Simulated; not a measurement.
# Be2Re: properties of a relaxed candidate

Method: DFT PBE, scalar-relativistic, plane waves, PAW.

### Step 1. The system as given

It takes space group Fd-3m (No. 227, cubic). The conventional cell has a = 6.183 Å, b = 6.183 Å, c = 6.183 Å, α = 90.00°, β = 90.00°, γ = 90.00°. Be (site symmetry -3m) is surrounded by 6 Be at 2.19 Å. Re (site symmetry -43m) is surrounded by 12 Be at 2.56 Å and 4 Re at 2.68 Å.

Coordinates:

```xyz
6
Lattice="0.0000 3.0916 3.0916 3.0916 0.0000 3.0916 3.0916 3.0916 0.0000" Properties=species:S:1:pos:R:3 pbc="T T T"
Be    3.8645    3.8645    3.8645
Be    2.3187    2.3187    3.8645
Be    2.3187    3.8645    2.3187
Be    3.8645    2.3187    2.3187
Re    0.0000    0.0000    0.0000
Re    1.5458    1.5458    1.5458
```

It is the end of an earlier relaxation with the same method, from an invented guess; it needn't be the stable form of this composition. At a tolerance of 0.05 Å it has space group Fd-3m (No. 227); it has 9.85 Å³/atom, an uncorrected energy of -0.36 eV/atom over the elements.

### Step 2. Static run: bands, density of states and charges

input.yaml

```yaml
crystal:
  lattice:
    - [0.0, 3.0916352252, 3.0916352252]
    - [3.0916352252, 0.0, 3.0916352252]
    - [3.0916352252, 3.0916352252, 0.0]
  atoms:
    - { symbol: Be, position: [0.625, 0.625, 0.625] }
    - { symbol: Be, position: [0.625, 0.625, 0.125] }
    - { symbol: Be, position: [0.625, 0.125, 0.625] }
    - { symbol: Be, position: [0.125, 0.625, 0.625] }
    - { symbol: Re, position: [0.0, 0.0, 0.0] }
    - { symbol: Re, position: [0.25, 0.25, 0.25] }
basis:
  ecutwfc: 420
kpoints:
  mp_grid: { grid: [10, 10, 10] }
  band_path:
    path:
      - [[0.0, 0.0, 0.0], [0.5, 0.0, 0.5], [0.625, 0.25, 0.625]]
      - [[0.375, 0.375, 0.75], [0.0, 0.0, 0.0], [0.5, 0.5, 0.5], [0.5, 0.25, 0.75], [0.5, 0.0, 0.5]]
    npoints: 14
hamiltonian:
  xc: pbe
scf:
  occupations: { method: gaussian, width: 0.1 }
  n_extra_bands: 15
output:
  forces: true
  stress: true
  eigenvalues: true
  populations: true
  dos: { projected: true, de: 0.02, nscf_kmesh: { grid: [12, 12, 12] } }
  bader: true
  write_density: true
  write_potential: true
  elf: true
  volumetric_format: npy
```

Command:

```bash
> dft run input.yaml --threads 1 --pin off --max-ram 2048MiB --backend cpu --events-out ev --progress --plain --runs-dir out
```

What time and memory should one allow on 1 thread of Arm Neoverse V2, shared host?

About 68 s, with a peak of 0.38 GiB.
